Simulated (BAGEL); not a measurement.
**GaH2Br (SMILES [GaH2][Br]): NEVPT2(12,10)/6-31G(d) (density fitting with cc-pvqz-jkfit, spherical functions)**

Aim: the vertical ionisation energy of GaH2Br at NEVPT2(12,10)/6-31G* (density fitting with cc-pvqz-jkfit, spherical functions), from 2 runs. 

Program for the calculation: BAGEL 1.2.2.

6 further runs of the same task are left out: 6 set aside as unsound or not needed.

## 1. Starting point

GaH2Br has 4 atoms, charge 0, and is taken as a singlet. SMILES: `[GaH2][Br]`. The shape is that of a PBE0-D4/def2-TZVP optimisation.

Bond lengths: Ga1–Br2 2.294 Å, Ga1–H3 1.557 Å, Ga1–H4 1.557 Å. Angles: Br2–Ga1–H3 115.4°, Br2–Ga1–H4 115.4°, H3–Ga1–H4 129.2°.

## 2. The energy at NEVPT2(12,10)/6-31G(d) (density fitting with cc-pvqz-jkfit, spherical functions)

Input file input.json:

```json
{ "bagel": [

{
  "title": "molecule",
  "basis": "6-31gs.json",
  "df_basis": "cc-pvqz-jkfit",
  "angstrom": true,
  "geometry": [
    { "atom": "Ga", "xyz": [      -0.204200,       0.020100,      -0.098100 ] },
    { "atom": "Br", "xyz": [       1.883000,      -0.317000,       0.792600 ] },
    { "atom": "H", "xyz": [      -1.324000,      -0.909600,       0.453800 ] },
    { "atom": "H", "xyz": [      -0.299300,       1.146100,      -1.168600 ] }
  ]
},

{
  "title": "hf"
},

{
  "title": "casscf",
  "nstate": 1,
  "nact": 10,
  "nclosed": 28,
  "maxiter": 200,
  "natocc": true
},

{
  "title": "nevpt2",
  "nstate": 1,
  "nact": 10,
  "nclosed": 28,
  "maxiter": 200,
  "natocc": true,
  "ncore": 18
}

]}
```

The basis set 6-31G* is read from a file made from the Basis Set Exchange's data (not shown).

Started as:

```
BAGEL_NUM_THREADS=1 BAGEL input.json > input.out
```

The program printed:

```text
* using 1 threads per process

  ===============================================================
  ===============================================================

  *** Geometry ***

  { "atom" : "Ga", "xyz" : [     -0.385882,      0.037983,     -0.185382 ] },
  { "atom" : "Br", "xyz" : [      3.558354,     -0.599043,      1.497797 ] },
  { "atom" : "H", "xyz" : [     -2.501997,     -1.718895,      0.857558 ] },
  { "atom" : "H", "xyz" : [     -0.565595,      2.165815,     -2.208334 ] },

  Number of auxiliary basis functions:      538

  Since a DF basis is specified, we compute 2- and 3-index integrals:
    o Being stored without compression. Storage requirement is 0.020 GB

  Number of basis functions:       68
  Number of electrons      :       68

    * METHOD: MOLECULE                             0.31

  *** RHF ***

  === Nuclear Repulsion ===
   282.8276995302

[... 8 lines left out ...]
    * SCF iteration converged.
[... 1 line left out ...]
    * Permanent dipole moment:
[... 22 lines left out ...]
    * Second-order optimization converged. *

     guess   0:   closed 111111....           open ..........

  === FCI iteration ===

      0  0     -4496.27336267     1.38e-03      0.03
      1  0     -4496.32818831     3.99e-04      0.03
      2  0     -4496.33124195     9.24e-05      0.03
[... 10 lines of this table left out ...]
     13  0 *   -4496.33138358     3.36e-11      0.03

     * ci vector, state   0, <S^2> = 0.0000
       222222....    -0.9792920897
       22222.2...     0.0788726279

    * METHOD: CASSCF                              29.42

    * freezing 18 orbitals

  === DF-NEVPT2 calculation ===

    * 3-index integral transformation done
    * assembly done

      NEVPT2 correlation energy:   -0.4248272148      0.16

          (+0)     -0.2841032846
          (+0)'    -0.0069160079
          (+1)     -0.0197973667
          (+1)'    -0.0004272059
          (+2)     -0.0008068382
          (-1)     -0.0112705976
          (-1)'    -0.0371704802
          (-2)     -0.0643354336

      NEVPT2 total energy:       -4496.7562107907

    * METHOD: NEVPT2                             138.84

  ===============================================================
```

It took 2.8 min on 1 thread of Arm Neoverse V2, shared host; peak memory 4.3 GiB.

## 3. The doublet cation at the same level

Input file input.json:

```json
{ "bagel" : [

{
  "title" : "molecule",
  "basis" : "6-31gs.json",
  "df_basis" : "cc-pvqz-jkfit",
  "angstrom" : "true",
  "geometry" : [
    { "atom" : "Ga", "xyz" : [      -0.204200,       0.020100,      -0.098100 ] },
    { "atom" : "Br", "xyz" : [       1.883000,      -0.317000,       0.792600 ] },
    { "atom" : "H", "xyz" : [      -1.324000,      -0.909600,       0.453800 ] },
    { "atom" : "H", "xyz" : [      -0.299300,       1.146100,      -1.168600 ] }
  ]
},

{ "title" : "hf", "charge" : 2 },

{ "title" : "casscf", "nstate" : 1, "nact" : 10, "nclosed" : 28, "charge" : 1, "nspin" : 1, "maxiter" : 200, "natocc" : "true" },

{
  "title" : "nevpt2",
  "nstate" : 1,
  "nact" : 10,
  "nclosed" : 28,
  "charge" : 1,
  "nspin" : 1,
  "maxiter" : 200,
  "natocc" : "true",
  "ncore" : 18
}

]}
```

The basis set 6-31G* is read from a file made from the Basis Set Exchange's data (not shown).

Started as:

```
BAGEL_NUM_THREADS=1 BAGEL input.json > input.out
```

The program printed:

```text
* using 1 threads per process

  ===============================================================
  ===============================================================

  *** Geometry ***

  { "atom" : "Ga", "xyz" : [     -0.385882,      0.037983,     -0.185382 ] },
  { "atom" : "Br", "xyz" : [      3.558354,     -0.599043,      1.497797 ] },
  { "atom" : "H", "xyz" : [     -2.501997,     -1.718895,      0.857558 ] },
  { "atom" : "H", "xyz" : [     -0.565595,      2.165815,     -2.208334 ] },

  Number of auxiliary basis functions:      538

  Since a DF basis is specified, we compute 2- and 3-index integrals:
    o Being stored without compression. Storage requirement is 0.020 GB

  Number of basis functions:       68
  Number of electrons      :       68

    * METHOD: MOLECULE                             0.31

  *** RHF ***

  === Nuclear Repulsion ===
   282.8276995302

[... 8 lines left out ...]
    * SCF iteration converged.
[... 1 line left out ...]
    * Permanent dipole moment:
[... 22 lines left out ...]
    * Second-order optimization converged. *

     guess   0:   closed 11111.....           open .....1....

  === FCI iteration ===

      0  0     -4495.91274503     1.37e-03      0.03
      1  0     -4495.97156263     3.68e-04      0.03
      2  0     -4495.97457817     9.89e-05      0.03
[... 14 lines of this table left out ...]
     17  0 *   -4495.97486231     4.47e-11      0.03

     * ci vector, state   0, <S^2> = 0.7500
       22222a....    -0.9791452468
       2222.a2...    -0.0944437165

    * METHOD: CASSCF                              95.12

    * freezing 18 orbitals

  === DF-NEVPT2 calculation ===

    * 3-index integral transformation done
    * assembly done

      NEVPT2 correlation energy:   -0.4046417852      0.16

          (+0)     -0.2675703645
          (+0)'    -0.0068324232
          (+1)     -0.0329553820
          (+1)'    -0.0005012952
          (+2)     -0.0024735219
          (-1)     -0.0143071374
          (-1)'    -0.0377042668
          (-2)     -0.0422973943

      NEVPT2 total energy:       -4496.3795041000

    * METHOD: NEVPT2                             160.26

  ===============================================================
```

Run time: 4.3 min. Hardware: 1 thread of Arm Neoverse V2, shared host; peak memory 4.6 GiB.

## 4. Results

Level: NEVPT2(12,10)/6-31G* (density fitting with cc-pvqz-jkfit, spherical functions), 18 core orbitals frozen.

```
                                          quantity           value
                      singlet GaH2Br: total energy  -4496.75621 Eh
                      doublet cation: total energy  -4496.37950 Eh
vertical ionisation energy (to the doublet cation)       10.251 eV
```

What this shows: The vertical ionisation energy comes to 10.25 eV (989 kJ/mol).
